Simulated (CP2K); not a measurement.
**CH4ClGe (SMILES [CH2][GeH2][Cl]), step by step**

Aim: a structure relaxation (PM6), then vibrational wavenumbers, then a transition-state search of CH4ClGe. 

Program for the calculation: CP2K 2026.2.

## Step 1: The structure to begin with

CH4ClGe: 7 atoms, total charge 0, spin state doublet. SMILES: `[CH2][GeH2][Cl]`. Geometry: a GFN2-xTB relaxation, a rough one for these elements and not checked as a minimum. The run starts from this shape.

Bond lengths: C1–Ge2 1.908 Å, Ge2–Cl3 2.118 Å, C1–H4 1.076 Å, C1–H5 1.077 Å, Ge2–H6 1.504 Å, Ge2–H7 1.505 Å. Angles: C1–Ge2–Cl3 108.2°, C1–Ge2–H6 112.2°, C1–Ge2–H7 112.2°, Cl3–Ge2–H6 107.0°, Cl3–Ge2–H7 106.6°, Ge2–C1–H4 122.1°, Ge2–C1–H5 122.2°, H6–Ge2–H7 110.3°, H4–C1–H5 115.3°.

## Step 2: A structure relaxation at PM6 (run 1)

Input file molecule.pdb:

```
HETATM    1 C    MOL A   1      -1.024  -0.062  -0.602  1.00  0.00           C
HETATM    2 Ge   MOL A   1       0.545  -0.091   0.483  1.00  0.00          GE
HETATM    3 Cl   MOL A   1       1.950   1.258  -0.349  1.00  0.00          CL
HETATM    4 H    MOL A   1      -1.108  -0.646  -1.502  1.00  0.00           H
HETATM    5 H    MOL A   1      -1.839   0.616  -0.415  1.00  0.00           H
HETATM    6 H    MOL A   1       0.272   0.369   1.889  1.00  0.00           H
HETATM    7 H    MOL A   1       1.203  -1.444   0.496  1.00  0.00           H
END
```

Input file job.inp:

```
&GLOBAL
 PROJECT_NAME job
 RUN_TYPE GEO_OPT
 PRINT_LEVEL LOW
&END GLOBAL
&MOTION
 &GEO_OPT
  OPTIMIZER LBFGS
  MAX_ITER 100
  MAX_FORCE 1.0E-04
  RMS_FORCE 6.7E-05
 &END GEO_OPT
 ! extra output
 &PRINT
  &TRAJECTORY
   &EACH
    GEO_OPT 1
   &END EACH
  &END TRAJECTORY
  &FORCES ON
   &EACH
    GEO_OPT 1
   &END EACH
  &END FORCES
  &RESTART OFF
  &END RESTART
  &RESTART_HISTORY OFF
  &END RESTART_HISTORY
 &END PRINT
&END MOTION
&FORCE_EVAL
 METHOD QUICKSTEP
 &DFT
  MULTIPLICITY 2
  SPIN_POLARIZED T
  ! Quickstep
  &QS
   METHOD PM6
   EPS_DEFAULT 1.0E-10
   &SE
    &COULOMB
     CUTOFF [angstrom] 50
     RC_RANGE [angstrom] 0
    &END COULOMB
    &EXCHANGE
     CUTOFF [angstrom] 50
     RC_RANGE [angstrom] 0
    &END EXCHANGE
   &END SE
  &END QS
  ! no periodic images
  &POISSON
   PERIODIC NONE
   POISSON_SOLVER ANALYTIC
  &END POISSON
  &SCF
   SCF_GUESS ATOMIC
   EPS_SCF 1.0E-07
   MAX_SCF 100
   ADDED_MOS 2
   &DIAGONALIZATION
    ALGORITHM STANDARD
   &END DIAGONALIZATION
   &MIXING
    METHOD DIRECT_P_MIXING
    ALPHA 0.4
   &END MIXING
  &END SCF
  &PRINT
   &MOMENTS
    PERIODIC F
    REFERENCE COM
    MAX_MOMENT 1
   &END MOMENTS
   &MULLIKEN OFF
   &END MULLIKEN
   &HIRSHFELD OFF
   &END HIRSHFELD
  &END PRINT
 &END DFT
 ! structure
 &SUBSYS
  &CELL
   ABC 13.8 12.7 13.4
   PERIODIC NONE
  &END CELL
  &TOPOLOGY
   COORD_FILE_NAME molecule.pdb
   COORD_FILE_FORMAT PDB
   CONN_FILE_FORMAT OFF
   &CENTER_COORDINATES
   &END CENTER_COORDINATES
  &END TOPOLOGY
 &END SUBSYS
&END FORCE_EVAL
```

The run is started by

```
$ OMP_NUM_THREADS=1 cp2k.psmp -i job.inp -o job.out
```

Output:

```text
CP2K| version string:                                       CP2K version 2026.2
 CP2K| Input file name                                                   job.inp

[... 184 lines left out ...]
  *** SCF run converged in    26 steps ***
[... 433 lines left out ...]
 SE_DIPOLE| Dipole type                                             non-periodic
[... 379 lines left out ...]
 OPT| Convergence limit for RMS gradient                            0.0000670000
[... 446 lines left out ...]
  *** SCF run converged in    14 steps ***
[... 364 lines left out ...]
 SE_DIPOLE| Derivative [a.u.]       0.00000000       0.00000000       0.00000000
[... 29 lines left out ...]
 -------------------------------------------------------------------------------
```

Wall time 0.82 s (1 thread of Arm Neoverse V2, shared host).

The path in brief:

```
step  energy from the first frame kept (eV)  largest force (eV/Å)
   1                                 0.0000                0.3359
   2                                -0.0061                0.2028
   3                                -0.0114                0.2509
   4                                -0.0201                0.1317
   5                                -0.0211                0.1368
   6                                -0.0216                0.0925
   7                                -0.0218                0.0307
   8                                -0.0219                0.0296
   9                                -0.0221                0.0323
  10                                -0.0223                0.0472
  11                                -0.0224                0.0732
  12                                -0.0226                0.0186
  13                                -0.0227                0.0090
  14                                -0.0227                0.0116
  15                                -0.0227                0.0113
  16                                -0.0227                0.0057
  17                                -0.0227                0.0051
  18                                -0.0227                0.0051
```

After the run. Bond lengths: C1–Ge2 1.878 Å, Ge2–Cl3 2.193 Å, C1–H4 1.072 Å, C1–H5 1.071 Å, Ge2–H6 1.510 Å, Ge2–H7 1.510 Å. Angles: C1–Ge2–Cl3 102.8°, C1–Ge2–H6 112.8°, C1–Ge2–H7 112.7°, Cl3–Ge2–H6 104.5°, Cl3–Ge2–H7 104.5°, Ge2–C1–H4 122.3°, Ge2–C1–H5 122.5°, H6–Ge2–H7 117.6°, H4–C1–H5 115.2°.

## Step 3: The harmonic vibrations at PM6 (run 2)

Input file molecule.pdb:

```
HETATM    1 C    MOL A   1       5.853   6.392   5.913  1.00  0.00           C
HETATM    2 Ge   MOL A   1       7.352   6.294   7.040  1.00  0.00          GE
HETATM    3 Cl   MOL A   1       8.746   7.711   6.114  1.00  0.00          CL
HETATM    4 H    MOL A   1       5.774   5.816   5.013  1.00  0.00           H
HETATM    5 H    MOL A   1       5.039   7.064   6.096  1.00  0.00           H
HETATM    6 H    MOL A   1       7.090   6.863   8.414  1.00  0.00           H
HETATM    7 H    MOL A   1       8.056   4.961   6.956  1.00  0.00           H
END
```

Input file mol.inp:

```
&GLOBAL
    PROJECT_NAME mol
    RUN_TYPE VIBRATIONAL_ANALYSIS
    PRINT_LEVEL LOW
&END GLOBAL

&FORCE_EVAL
    METHOD Quickstep
    &DFT
        MULTIPLICITY 2
        LSD T
        ! Quickstep
        &QS
            METHOD PM6
            EPS_DEFAULT 1.0E-10
            &SE
                &COULOMB
                    CUTOFF [angstrom] 50
                    RC_RANGE [angstrom] 0
                &END COULOMB
                &EXCHANGE
                    CUTOFF [angstrom] 50
                    RC_RANGE [angstrom] 0
                &END EXCHANGE
            &END SE
        &END QS
        ! isolated system
        &POISSON
            PERIODIC NONE
            POISSON_SOLVER ANALYTIC
        &END POISSON
        ! SCF settings
        &SCF
            SCF_GUESS ATOMIC
            EPS_SCF 1.0E-08
            MAX_SCF 100
            ADDED_MOS 2
            &DIAGONALIZATION
                ALGORITHM STANDARD
            &END DIAGONALIZATION
            &MIXING
                METHOD DIRECT_P_MIXING
                ALPHA 0.4
            &END MIXING
        &END SCF
        &PRINT
            &MOMENTS
                PERIODIC F
                REFERENCE COM
                MAX_MOMENT 1
            &END MOMENTS
            &MULLIKEN OFF
            &END MULLIKEN
            &HIRSHFELD OFF
            &END HIRSHFELD
        &END PRINT
    &END DFT
    &SUBSYS
        ! box in angstrom
        &CELL
            ABC 13.7 12.7 13.4
            PERIODIC NONE
        &END CELL
        &TOPOLOGY
            COORD_FILE_NAME molecule.pdb
            COORD_FILE_FORMAT PDB
            CONN_FILE_FORMAT OFF
            &CENTER_COORDINATES
            &END CENTER_COORDINATES
        &END TOPOLOGY
    &END SUBSYS
&END FORCE_EVAL

! normal modes by finite differences
&VIBRATIONAL_ANALYSIS
    DX 0.005
    INTENSITIES T
    NPROC_REP 1
    &PRINT
        &PROGRAM_RUN_INFO ON
        &END PROGRAM_RUN_INFO
    &END PRINT
&END VIBRATIONAL_ANALYSIS
```

The run is started by

```
$ OMP_NUM_THREADS=1 cp2k.psmp -i mol.inp > mol.out 2>&1
```

Output:

```text
CP2K| version string:                                       CP2K version 2026.2
 CP2K| Input file name                                                   mol.inp

[... 76 lines left out ...]
 VIB|                                     Total energy:         -18.779712147890
[... 104 lines left out ...]
  Dipole moment [Debye]
[... 98 lines left out ...]
 VIB|                                     Total energy:         -18.779713707779
[... 104 lines left out ...]
  Dipole moment [Debye]
[... 98 lines left out ...]
 VIB|                                     Total energy:         -18.779714563342
[... 159 lines left out ...]
 VIB| Hessian in cartesian coordinates (mass weighted)
[... 205 lines left out ...]
 -------------------------------------------------------------------------------
```

It took 2.1 s on 1 thread of Arm Neoverse V2, shared host.

## Step 4: A transition-state search at PM6 (run 3)

Input file molecule.pdb:

```
HETATM    1 C    MOL A   1       5.852   6.397   5.915  1.00  0.00           C
HETATM    2 Ge   MOL A   1       7.354   6.290   7.037  1.00  0.00          GE
HETATM    3 Cl   MOL A   1       8.743   7.717   6.118  1.00  0.00          CL
HETATM    4 H    MOL A   1       5.608   5.565   5.193  1.00  0.00           H
HETATM    5 H    MOL A   1       5.206   7.323   5.915  1.00  0.00           H
HETATM    6 H    MOL A   1       7.087   6.854   8.414  1.00  0.00           H
HETATM    7 H    MOL A   1       8.065   4.962   6.950  1.00  0.00           H
END
```

Input file qs.inp:

```
&FORCE_EVAL
  METHOD Quickstep
  &DFT
    MULTIPLICITY 2
    UKS T
    &QS
      METHOD PM6
      EPS_DEFAULT 1.0E-10
      &SE
        &COULOMB
          CUTOFF [angstrom] 50
          RC_RANGE [angstrom] 0
        &END COULOMB
        &EXCHANGE
          CUTOFF [angstrom] 50
          RC_RANGE [angstrom] 0
        &END EXCHANGE
      &END SE
    &END QS
    &POISSON
      PERIODIC NONE
      POISSON_SOLVER ANALYTIC
    &END POISSON
    &SCF
      SCF_GUESS ATOMIC
      EPS_SCF 1.0E-08
      MAX_SCF 100
      ADDED_MOS 2
      &DIAGONALIZATION
        ALGORITHM STANDARD
      &END DIAGONALIZATION
      &MIXING
        METHOD DIRECT_P_MIXING
        ALPHA 0.4
      &END MIXING
    &END SCF
    &PRINT
      &MOMENTS
        PERIODIC F
        REFERENCE COM
        MAX_MOMENT 1
      &END MOMENTS
      &MULLIKEN OFF
      &END MULLIKEN
      &HIRSHFELD OFF
      &END HIRSHFELD
    &END PRINT
  &END DFT
  &SUBSYS
    &CELL
      ABC 13.5 12.8 13.2
      PERIODIC NONE
    &END CELL
    &TOPOLOGY
      COORD_FILE_NAME molecule.pdb
      COORD_FILE_FORMAT PDB
      CONN_FILE_FORMAT OFF
      &CENTER_COORDINATES
      &END CENTER_COORDINATES
    &END TOPOLOGY
  &END SUBSYS
&END FORCE_EVAL

&MOTION
  &GEO_OPT
    TYPE TRANSITION_STATE
    OPTIMIZER CG
    MAX_ITER 80
    MAX_FORCE 6.0E-4
    RMS_FORCE 4.0E-4
    &CG
      &LINE_SEARCH
        TYPE 2PNT
        &2PNT
          MAX_ALLOWED_STEP 0.15
          LINMIN_GRAD_ONLY T
        &END 2PNT
      &END LINE_SEARCH
    &END CG
    &TRANSITION_STATE
      METHOD DIMER
      &DIMER
        DR [angstrom] 0.01
        INTERPOLATE_GRADIENT T
        ANGLE_TOLERANCE [deg] 5.0
        &ROT_OPT
          OPTIMIZER CG
          MAX_ITER 10
          &CG
            &LINE_SEARCH
              TYPE 2PNT
              &2PNT
                MAX_ALLOWED_STEP 0.15
              &END 2PNT
            &END LINE_SEARCH
          &END CG
        &END ROT_OPT
        &DIMER_VECTOR
           -0.00174   0.00919   0.00346
            0.00365  -0.00735  -0.00445
           -0.00728   0.01199   0.00834
           -0.33138  -0.50032   0.35967
            0.33408   0.51687  -0.36114
           -0.00647  -0.01949  -0.00036
            0.01724   0.00149  -0.01184
        &END DIMER_VECTOR
      &END DIMER
    &END TRANSITION_STATE
  &END GEO_OPT
  &PRINT
    &TRAJECTORY
      &EACH
        GEO_OPT 1
      &END EACH
    &END TRAJECTORY
    &FORCES ON
      &EACH
        GEO_OPT 1
      &END EACH
    &END FORCES
    &RESTART OFF
    &END RESTART
    &RESTART_HISTORY OFF
    &END RESTART_HISTORY
  &END PRINT
&END MOTION

&GLOBAL
  PROJECT qs
  RUN_TYPE GEO_OPT
  PRINT_LEVEL LOW
&END GLOBAL
```

The run is started by

```
$ OMP_NUM_THREADS=1 cp2k.psmp qs.inp > qs.out
```

Output:

```text
CP2K| version string:                                       CP2K version 2026.2
 CP2K| Input file name                                                    qs.inp

[... 215 lines left out ...]
 SE_DIPOLE| Dipole type                                             non-periodic
[... 663 lines left out ...]
  Step     Update method      Time    Convergence         Total energy    Change
[... 610 lines left out ...]
 SE_DIPOLE| Moment [a.u.]           0.87166126       0.72953783      -0.51547358
[... 688 lines left out ...]
 SE_DIPOLE| Dipole type                                             non-periodic
[... 586 lines left out ...]
 write_final_structure: Done!
[... 22 lines left out ...]
 -------------------------------------------------------------------------------
```

It took 20 s on 1 thread of Arm Neoverse V2, shared host.

No converged result was reached.

## Step 5: Outcome

| quantity | value |
| --- | --- |
| run 1, PM6: total energy at the end | -18.77972 Eh |
| run 1, PM6: dipole moment | 3.02 D |
| run 1, PM6: heat of formation | 7.7 kcal/mol |
| run 2, PM6: lowest harmonic wavenumber | 96i cm⁻¹ (imaginary) |
| run 2, PM6: highest harmonic wavenumber | 2768 cm⁻¹ |
| run 3, PM6 | no result (not converged) |

**Reading.** The optimisation (run 1, PM6) took 17 steps. 1 mode is imaginary (lowest 96i cm⁻¹): a first-order saddle point. 1 of the 3 runs gave no usable result.
